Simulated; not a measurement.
# O started in the widest void in zincblende BAs, 65 atoms, charge −1

How does the host give way around this defect, what does it cost to form, and which levels does it put into the gap? The levels of theory are PBEsol and HSE06.

Method: density functional theory, PAW datasets, plane waves.

**1. The system as built**

65 atoms (32 B, 32 As, 1 O); a = 9.536 Å, b = 9.536 Å, c = 9.536 Å, α = 90.00°, β = 90.00°, γ = 90.00°. All atoms were shaken off their sites by about 0.02 Å along each axis; atoms next to an added one may be pushed further to make room. Defect site 1: (0.500, 0.500, 0.750). Starting moments add up to 1 μB.

Steps to follow: (2) PBEsol relaxation at the single k point (¼, ¼, ¼), on 1 × NVIDIA GB300 Max-Q with 8 threads of Arm Neoverse-V2; (3) HSE06 single point at the single k point (¼, ¼, ¼), on 1 × NVIDIA GB300 Max-Q with 8 threads of Arm Neoverse-V2.

**2. PBEsol relaxation in the fixed cell**

The input, in.yaml:

```yaml
crystal:
  lattice:
    - [9.535764, 0.000000, 0.000000]
    - [0.000000, 9.535764, 0.000000]
    - [0.000000, 0.000000, 9.535764]
  atoms:
    - { symbol: B, position: [0.997825, 0.000214, 0.999132] }
    - { symbol: B, position: [0.999149, 0.000445, 0.500663] }
    - { symbol: B, position: [0.996843, 0.496632, 0.999433] }
    - { symbol: B, position: [0.003639, 0.500990, 0.498970] }
    - { symbol: B, position: [0.502063, 0.998879, 0.999892] }
    - { symbol: B, position: [0.498072, 0.997454, 0.497937] }
    - { symbol: B, position: [0.502290, 0.502771, 0.998223], spin: 0.091 }
    - { symbol: B, position: [0.500068, 0.498485, 0.500268], spin: 0.091 }
    - { symbol: B, position: [0.251699, 0.246427, 0.999462] }
    - { symbol: B, position: [0.247204, 0.247424, 0.503572] }
    - { symbol: B, position: [0.249230, 0.752924, 0.999533] }
    - { symbol: B, position: [0.248979, 0.750664, 0.498694] }
    - { symbol: B, position: [0.746524, 0.248864, 0.000435] }
    - { symbol: B, position: [0.748992, 0.250691, 0.501423] }
    - { symbol: B, position: [0.751688, 0.749653, 0.002951] }
    - { symbol: B, position: [0.747460, 0.748610, 0.501041] }
    - { symbol: B, position: [0.251131, 0.999150, 0.250042] }
    - { symbol: B, position: [0.249326, 0.000315, 0.751650] }
    - { symbol: B, position: [0.248083, 0.499133, 0.245574] }
    - { symbol: B, position: [0.251203, 0.500375, 0.749936], spin: 0.091 }
    - { symbol: B, position: [0.750687, 0.999920, 0.251401] }
    - { symbol: B, position: [0.748486, 0.000903, 0.749902] }
    - { symbol: B, position: [0.747694, 0.494857, 0.249282] }
    - { symbol: B, position: [0.749036, 0.499671, 0.750997], spin: 0.091 }
    - { symbol: B, position: [0.002468, 0.248317, 0.250666] }
    - { symbol: B, position: [0.998880, 0.250285, 0.751836] }
    - { symbol: B, position: [0.997502, 0.752328, 0.251548] }
    - { symbol: B, position: [0.002839, 0.753374, 0.751349] }
    - { symbol: B, position: [0.499246, 0.249958, 0.250690] }
    - { symbol: B, position: [0.503436, 0.251653, 0.746716], spin: 0.091 }
    - { symbol: B, position: [0.500752, 0.749623, 0.250585] }
    - { symbol: B, position: [0.498403, 0.748797, 0.750250], spin: 0.091 }
    - { symbol: As, position: [0.124885, 0.126400, 0.122376] }
    - { symbol: As, position: [0.124133, 0.121566, 0.623608] }
    - { symbol: As, position: [0.126150, 0.620370, 0.125230] }
    - { symbol: As, position: [0.126377, 0.627970, 0.624568] }
    - { symbol: As, position: [0.628833, 0.125490, 0.122131] }
    - { symbol: As, position: [0.622618, 0.124177, 0.624089] }
    - { symbol: As, position: [0.630470, 0.624445, 0.122997] }
    - { symbol: As, position: [0.625609, 0.619833, 0.624825], spin: 0.091 }
    - { symbol: As, position: [0.374973, 0.377991, 0.124570] }
    - { symbol: As, position: [0.375692, 0.378271, 0.623661], spin: 0.091 }
    - { symbol: As, position: [0.376911, 0.873925, 0.124285] }
    - { symbol: As, position: [0.374272, 0.873843, 0.628321] }
    - { symbol: As, position: [0.875110, 0.371002, 0.123611] }
    - { symbol: As, position: [0.877122, 0.378314, 0.625804] }
    - { symbol: As, position: [0.874500, 0.875880, 0.124371] }
    - { symbol: As, position: [0.872528, 0.877613, 0.630200] }
    - { symbol: As, position: [0.375790, 0.125490, 0.371734] }
    - { symbol: As, position: [0.372073, 0.124036, 0.876443] }
    - { symbol: As, position: [0.372056, 0.624163, 0.378876] }
    - { symbol: As, position: [0.376059, 0.627307, 0.874422], spin: 0.091 }
    - { symbol: As, position: [0.872049, 0.124467, 0.376911] }
    - { symbol: As, position: [0.876777, 0.124268, 0.874882] }
    - { symbol: As, position: [0.876199, 0.629246, 0.375854] }
    - { symbol: As, position: [0.873601, 0.627190, 0.877906] }
    - { symbol: As, position: [0.121609, 0.374906, 0.375873] }
    - { symbol: As, position: [0.125000, 0.375240, 0.873722] }
    - { symbol: As, position: [0.124682, 0.875244, 0.378932] }
    - { symbol: As, position: [0.125120, 0.875265, 0.874555] }
    - { symbol: As, position: [0.624928, 0.371528, 0.372960] }
    - { symbol: As, position: [0.626289, 0.374663, 0.877436], spin: 0.091 }
    - { symbol: As, position: [0.623907, 0.871402, 0.376740] }
    - { symbol: As, position: [0.624337, 0.873115, 0.878793] }
    - { symbol: O, position: [0.503497, 0.498795, 0.752322], spin: 0.091 }
  symmetry: { detect: false }
kpoints:
  mp_grid: { grid: [1, 1, 1], shift: [0.25, 0.25, 0.25] }
hamiltonian:
  xc: pbesol
total_charge: -1
magnetization:
  spin_polarized: true
scf:
  occupations: { method: fermi_dirac, width: 0.01 }
relax:
  f_tol: 0.03
  max_steps: 80
  escape_saddle: false
  adjacent_minimum: "off"
output:
  forces: true
  eigenvalues: true
  populations: true
  charged_corrections: { epsilon: 9.8 }
```

Started as:

```bash
dft run in.yaml --threads 8 --pin off --max-ram 118750MiB --runs-dir r --events-out ev --progress --plain --backend cuda --devices 0,
```

After this run come: Single point with HSE06.

Before running it: what results should come out? Wanted: for each run, formation energy; host gap; top filled to lowest empty; moment.

As calculated:

```
             level        time  formation energy (eV)  host gap (eV)  top filled to lowest empty (eV)  moment (μB)
PBEsol, relaxation  11 s (GPU)                   4.21           1.29                             0.35         1.00
             HSE06  50 s (GPU)                   5.44           2.10                             1.19         1.00
```

```
            quantity                             value
          relaxation  8 recorded steps, 1.04 eV gained
       largest shift                      0.19 Å (O65)
largest local moment                     +0.39 μB on O
```

**Reading.** Relaxation gains 1.04 eV, with shifts up to 0.19 Å (O65). Part of this undoes the random shake of the start. The formation energy at E_F = VBM goes from 4.21 eV (PBEsol) to 5.44 eV (HSE06), as the host gap goes from 1.29 to 2.10 eV. The reservoirs are the elements' reference phases; where the defect changes the composition, the value depends on that choice. HSE06 puts 1 localised level over 0.1 eV inside the gap, at 1.00 (empty) eV, the tightest of them shared by about 10 atoms. No spin–orbit coupling is included; with elements this heavy it would shift the edges. The host's edges were read at Γ, so band-like levels at this k point need not coincide with them. Finite-cell errors of some tenths of an eV remain in such numbers. The dielectric constant of 9.8 in the correction is an assumed value.
